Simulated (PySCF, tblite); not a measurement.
# C₂H₉BrSi₂: geometry, infrared bands and NMR shifts

What infrared bands and NMR shifts should C₂H₉BrSi₂ (`C[C@H]([SiH3])[SiH2]Br`) show?

Computed with tblite 0.8.0 and PySCF 2.14.0, with density-fitted response routines of our own, on a single molecule in the gas phase. Atoms count from 0, in the outputs and in this text.

## 1. Starting geometry

14 atoms, charge 0, multiplicity 1; geometry from: force field or distance geometry start.

Bonds of the start (Å): C0–C1 1.50, C1–Si2 1.90, C1–Si3 1.88, Si3–Br4 2.26, C0–H5 1.12, C0–H6 1.11, C0–H7 1.10, C1–H8 1.10, Si2–H9 1.47, Si2–H10 1.46, Si2–H11 1.46, Si3–H12 1.45, Si3–H13 1.48.

## 2. Relaxing the molecule with GFN2-xTB

The job: settings as JSON, then the geometry in Å.

```
{"job": {"kind": "relax", "xc": "GFN2-xTB", "basis": "xTB"}, "charge": 0, "multiplicity": 1}
C     -1.280000    -0.859600     0.057000
C     -0.042100    -0.271900    -0.544400
Si     1.459900    -0.826400     0.472700
Si    -0.059900     1.603400    -0.450000
Br    -1.808900     2.355300     0.765500
H     -1.252700    -0.931600     1.171100
H     -2.126800    -0.174700    -0.172900
H     -1.464900    -1.875100    -0.326700
H      0.044200    -0.621100    -1.579300
H      2.585200    -0.048100    -0.069200
H      1.230900    -0.387300     1.846900
H      1.645500    -2.268200     0.345400
H     -0.092000     2.215400    -1.761800
H      1.161000     2.089200     0.223600
```

The run is started by

```console
$ OMP_NUM_THREADS=1 python probes_run.py task.json out
```

The driver reads the jobs from task.json and runs them one after another.

The program printed:

```text
step      E/eV     max force
  0    -447.43830    1.609
  1    -447.50410    0.715
  2    -447.54021    0.648
  3    -447.57282    0.574
  4    -447.60996    0.508
  5    -447.63016    0.296
  6    -447.63932    0.244
  7    -447.64546    0.218
  8    -447.65290    0.341
  9    -447.66024    0.337
 10    -447.66658    0.240
 11    -447.67216    0.228
 12    -447.67734    0.192
 13    -447.68282    0.227
 14    -447.68845    0.206
 15    -447.69325    0.179
 16    -447.69754    0.177
 17    -447.70157    0.176
 18    -447.70459    0.142
 19    -447.70693    0.110
 20    -447.70942    0.148
 21    -447.71258    0.195
 22    -447.71659    0.265
 23    -447.72062    0.220
 24    -447.72339    0.158
 25    -447.72514    0.112
 26    -447.72666    0.098
 27    -447.72806    0.107
 28    -447.72935    0.102
 29    -447.73057    0.105
 30    -447.73194    0.100
 31    -447.73349    0.106
 32    -447.73484    0.093
 33    -447.73581    0.076
 34    -447.73668    0.072
 35    -447.73763    0.083
 36    -447.73871    0.087
 37    -447.73980    0.091
 38    -447.74065    0.065
 39    -447.74130    0.108
 40    -447.74198    0.075
 41    -447.74264    0.053
 42    -447.74294    0.044
 43    -447.74314    0.041
 44    -447.74371    0.047
 45    -447.74424    0.061
 46    -447.74478    0.052
 47    -447.74516    0.052
 48    -447.74549    0.055
 49    -447.74579    0.064
 50    -447.74608    0.061
 51    -447.74640    0.051
 52    -447.74680    0.055
 53    -447.74737    0.075
 54    -447.74810    0.088
 55    -447.74891    0.082
 56    -447.74970    0.070
 57    -447.75042    0.068
 58    -447.75105    0.069
 59    -447.75164    0.063
 60    -447.75229    0.065
 61    -447.75318    0.081
 62    -447.75449    0.092
 63    -447.75587    0.085
 64    -447.75272    0.251
 65    -447.75744    0.086
 66    -447.75821    0.084
 67    -447.76077    0.092
 68    -447.76238    0.119
 69    -447.76411    0.120
 70    -447.76621    0.120
 71    -447.76901    0.126
 72    -447.77218    0.164
 73    -447.77523    0.188
 74    -447.77711    0.230
 75    -447.77810    0.182
 76    -447.78186    0.118
 77    -447.78405    0.089
 78    -447.78951    0.131
 79    -447.79252    0.130
 80    -447.79601    0.191
 81    -447.80052    0.143
 82    -447.80339    0.110
 83    -447.80484    0.095
 84    -447.80623    0.141
 85    -447.80906    0.131
 86    -447.81124    0.124
 87    -447.81237    0.123
 88    -447.81316    0.089
 89    -447.81383    0.058
 90    -447.81433    0.052
 91    -447.81462    0.064
 92    -447.81503    0.071
 93    -447.81564    0.060
 94    -447.81631    0.060
 95    -447.81666    0.032
 96    -447.81678    0.023
 97    -447.81684    0.020
 98    -447.81692    0.027
 99    -447.81701    0.029
100    -447.81710    0.033
101    -447.81717    0.030
102    -447.81724    0.019
103    -447.81730    0.020
104    -447.81735    0.018
105    -447.81739    0.016
106    -447.81742    0.017
107    -447.81746    0.022
108    -447.81753    0.027
109    -447.81760    0.025
110    -447.81765    0.016
111    -447.81767    0.011
112    -447.81769    0.013
113    -447.81771    0.010
114    -447.81772    0.007
```

Relaxation path: (not every step is listed)

```tsv
step	energy from step 0 (eV)	largest force (eV/Å)
0	0.0000	1.6088
1	-0.0658	0.7149
2	-0.1019	0.6479
3	-0.1345	0.5737
4	-0.1717	0.5082
5	-0.1919	0.2962
6	-0.2010	0.2442
7	-0.2072	0.2183
8	-0.2146	0.3409
18	-0.2663	0.1420
28	-0.2910	0.1023
38	-0.3023	0.0647
48	-0.3072	0.0548
58	-0.3127	0.0689
68	-0.3241	0.1192
78	-0.3512	0.1314
88	-0.3749	0.0892
98	-0.3786	0.0274
108	-0.3792	0.0270
109	-0.3793	0.0247
110	-0.3793	0.0161
111	-0.3794	0.0114
112	-0.3794	0.0128
113	-0.3794	0.0103
114	-0.3794	0.0073
```

Distances of close pairs at the start and the end, largest changes first:

```tsv
bond	before (Å)	after (Å)	change (Å)
Si3–Br4	2.259	2.219	-0.039
C0–C1	1.496	1.530	+0.034
C0–H5	1.117	1.089	-0.027
C0–H6	1.113	1.091	-0.022
Si3–H13	1.477	1.456	-0.021
C1–Si2	1.897	1.914	+0.018
C1–Si3	1.878	1.894	+0.017
C0–H7	1.101	1.089	-0.012
```

The end geometry stands in the next job.

## 3. Vibrational analysis with GFN2-xTB

The job: settings as JSON, then the geometry in Å.

```
{"job": {"kind": "ir", "xc": "GFN2-xTB", "basis": "xTB"}, "charge": 0, "multiplicity": 1}
C     -1.293549    -0.867312    -0.182606
C      0.050215    -0.202636    -0.490271
Si     1.417854    -0.849295     0.682964
Si    -0.105554     1.685381    -0.494337
Br    -0.784343     2.344296     1.513265
H     -1.628687    -0.620120     0.823949
H     -2.067253    -0.548728    -0.882452
H     -1.211113    -1.951465    -0.247946
H      0.340892    -0.486358    -1.508444
H      2.693169    -0.277931     0.242129
H      1.121300    -0.444596     2.054927
H      1.448767    -2.308117     0.575907
H     -1.146236     2.161909    -1.399066
H      1.163860     2.364499    -0.710184
```

The program printed:

```text
mode    cm-1     km/mol
  1      46.4      3.01
  2      92.1      4.63
  3     126.4      0.07
  4     182.7      1.92
  5     225.0      0.03
  6     261.8      2.02
  7     325.8      4.16
  8     410.6     10.16
  9     472.6     42.62
 10     516.9     26.22
 11     551.5     87.74
 12     595.9     18.13
 13     626.5     16.36
 14     732.4    438.90
 15     770.0    301.82
 16     775.8    299.07
 17     787.5    292.30
 18     795.4    263.08
 19     807.0     88.14
 20     990.6     19.51
 21    1049.0      7.52
 22    1076.3     25.00
 23    1149.8     39.97
 24    1267.3      6.85
 25    1431.6      4.33
 26    1511.1      4.31
 27    1519.1      3.62
 28    2252.2    217.37
 29    2273.0    370.85
 30    2296.2    205.20
 31    2300.1    361.31
 32    2332.3    254.62
 33    2902.1     39.59
 34    2988.8     36.85
 35    3008.0     49.65
 36    3020.6     20.71
```

The strongest bands and the atoms that carry them (share of the mass-weighted mode):

```tsv
cm⁻¹	km/mol	atoms
732	438.9	H12 39 %, H13 26 %
770	301.8	H9 25 %, H12 23 %, H13 23 %, H11 22 %
776	299.1	H9 40 %, H10 26 %, H13 13 %, H12 12 %
788	292.3	H10 42 %, H11 37 %
795	263.1	H9 17 %, C1 17 %, Si2 15 %, H11 12 %
2273	370.9	H11 96 %
2300	361.3	H12 81 %
2332	254.6	H13 89 %
```

## 4. Nuclear shieldings: PBE0/pcSseg-1

Same as in step 3 but for these lines:

```diff
@@ -1,2 +1,2 @@
-{"job": {"kind": "ir", "xc": "GFN2-xTB", "basis": "xTB"}, "charge": 0, "multiplicity": 1}
+{"job": {"kind": "nmr", "xc": "PBE0", "basis": "pcSseg-1"}, "charge": 0, "multiplicity": 1}
 C     -1.293549    -0.867312    -0.182606
```

Method: GIAO PBE0/pcSseg-1 NMR shielding, non-relativistic, gas phase.

The program printed:

```text
coarse grid: 52768 points
cycle   1  E = -3233.8219526887  dE = -1.064e+00  |g| = 7.466e-01  |ddm| = 3.344e+00
cycle   2  E = -3233.8152123194  dE =  6.740e-03  |g| = 4.913e-01  |ddm| = 6.887e-01
cycle   3  E = -3233.8520612995  dE = -3.685e-02  |g| = 1.805e-01  |ddm| = 5.270e-01
cycle   4  E = -3233.8604885449  dE = -8.427e-03  |g| = 3.122e-02  |ddm| = 1.842e-01
cycle   5  E = -3233.8606685131  dE = -1.800e-04  |g| = 7.927e-03  |ddm| = 3.454e-02
cycle   6  E = -3233.8606855696  dE = -1.706e-05  |g| = 1.475e-03  |ddm| = 9.153e-03
cycle   7  E = -3233.8606859366  dE = -3.671e-07  |g| = 3.991e-04  |ddm| = 1.796e-03
final grid: 107696 points
cycle   8  E = -3233.8607066479  dE = -4.150e-08  |g| = 4.610e-04  |ddm| = 1.691e-03
cycle   9  E = -3233.8607066454  dE =  2.505e-09  |g| = 5.167e-04  |ddm| = 1.014e-03
cycle  10  E = -3233.8607066798  dE = -3.445e-08  |g| = 3.825e-05  |ddm| = 4.865e-04
cycle  11  E = -3233.8607066802  dE = -3.693e-10  |g| = 1.145e-05  |ddm| = 4.984e-05
converged SCF energy = -3233.8607066802

GIAO shielding tensors (ppm)
atom      isotropic    diamagn.    paramagn.     s11        s22        s33       span
  0 C      173.223     247.457     -74.234    161.041    169.182    189.446     28.405
  1 C      182.070     255.802     -73.732    170.848    181.777    193.586     22.738
  2 Si     416.084     880.294    -464.210    380.422    401.458    466.372     85.950
  3 Si     354.779     878.214    -523.435    294.614    367.885    401.837    107.222
  4 Br    2823.051    3125.717    -302.666   2717.016   2852.813   2899.324    182.308
  5 H       30.217      30.831      -0.614     25.153     30.849     34.649      9.495
  6 H       30.334      29.929       0.405     25.364     27.541     38.096     12.733
  7 H       30.352      30.221       0.131     24.916     28.173     37.966     13.050
  8 H       31.319      32.349      -1.030     26.758     27.998     39.202     12.444
  9 H       27.718      29.442      -1.724     23.993     25.545     33.615      9.622
 10 H       27.638      29.539      -1.901     23.121     28.549     31.242      8.121
 11 H       27.908      29.475      -1.567     24.230     25.697     33.797      9.567
 12 H       26.342      28.289      -1.947     21.177     24.825     33.024     11.847
 13 H       26.377      28.504      -2.127     21.848     24.708     32.575     10.728
```

It took 25 s on 1 thread of Arm Neoverse V1, shared host; peak memory 0.72 GiB.

Shifts follow as δ = σ(reference) − σ, with reference shieldings (ppm) from runs at the same level and on the same kind of geometry: 1H TMS 31.72, 13C TMS 186.9, 29Si TMS 349.2, 79Br HBr 2622. The references are single molecules in the gas phase. Atoms listed in one row are averaged.

```tsv
atoms	environment	σ (ppm)	δ (ppm)	δ scaled to CDCl3
C0	methyl carbon	173.2	13.7	11.5
C1	sp3 CH bonded to 2 Si	182.1	4.9	2.8
H12	hydrogen on a silicon bonded to C, Br	26.34	5.38	–
H13	hydrogen on a silicon bonded to C, Br	26.38	5.34	–
H9, H10, H11	hydrogen on a silicon bonded to C	27.75	3.96	–
H5, H6, H7	hydrogen on a methyl carbon	30.30	1.42	1.44
H8	hydrogen on an sp3 CH bonded to 2 Si	31.32	0.40	0.48
Si3	silicon bonded to C, Br, 2 H	354.8	-5.6	–
Si2	silicon bonded to C, 3 H	416.1	-66.9	–
Br4	bromine bonded to Si	2823	-201	–
```

The scaled column applies a straight-line fit of computed shieldings to shifts measured in CDCl3, with any fitted terms for Cl, Br or S neighbours (root-mean-square error 0.16 ppm for H, 1.9 ppm for C).

Charges from the same density, by scheme (e):

```tsv
atoms	Mulliken	IAO	Hirshfeld	ESP fit
C0	-0.25	-0.41	-0.12	-0.51
C1	-0.84	-0.65	-0.19	-0.04
Si2	0.50	0.59	0.31	0.27
Si3	0.73	0.72	0.33	0.11
Br4	-0.38	-0.28	-0.11	-0.15
```

Mayer bond orders: C0–C1 1.02, C1–Si2 0.88, C1–Si3 0.91, Si3–Br4 0.90.

## 5. Results

| quantity | value |
| --- | --- |
| strongest single infrared mode (GFN2-xTB) | 732 cm⁻¹, 439 km/mol |
| zero-point energy (GFN2-xTB) | 60.7 kcal/mol |
| 13C shifts against TMS (PBE0/pcSseg-1) | 13.7, 4.9 ppm |
| 1H shifts against TMS (PBE0/pcSseg-1, means over atoms taken as alike) | 5.38, 5.34, 3.96, 1.42, 0.40 ppm |
| 29Si shifts against TMS (PBE0/pcSseg-1) | -5.6, -66.9 ppm |
| 79Br shifts against HBr (PBE0/pcSseg-1) | -201 ppm |

What this shows: Relaxing lowered the energy by 0.379 eV in 114 steps; the close pair that moved most is Si3–Br4, from 2.259 to 2.219 Å. All 36 modes are real, so the xTB geometry is a minimum. GFN2-xTB is a fitted tight-binding method: band positions and strengths are rough. Its intensities can rank the bands wrongly. At PBE0/pcSseg-1: The largest span, 182 ppm, is at Br4, where the paramagnetic term is -303 ppm. Spin-orbit coupling is left out, which matters for shieldings and couplings at and beside the heavy atoms.
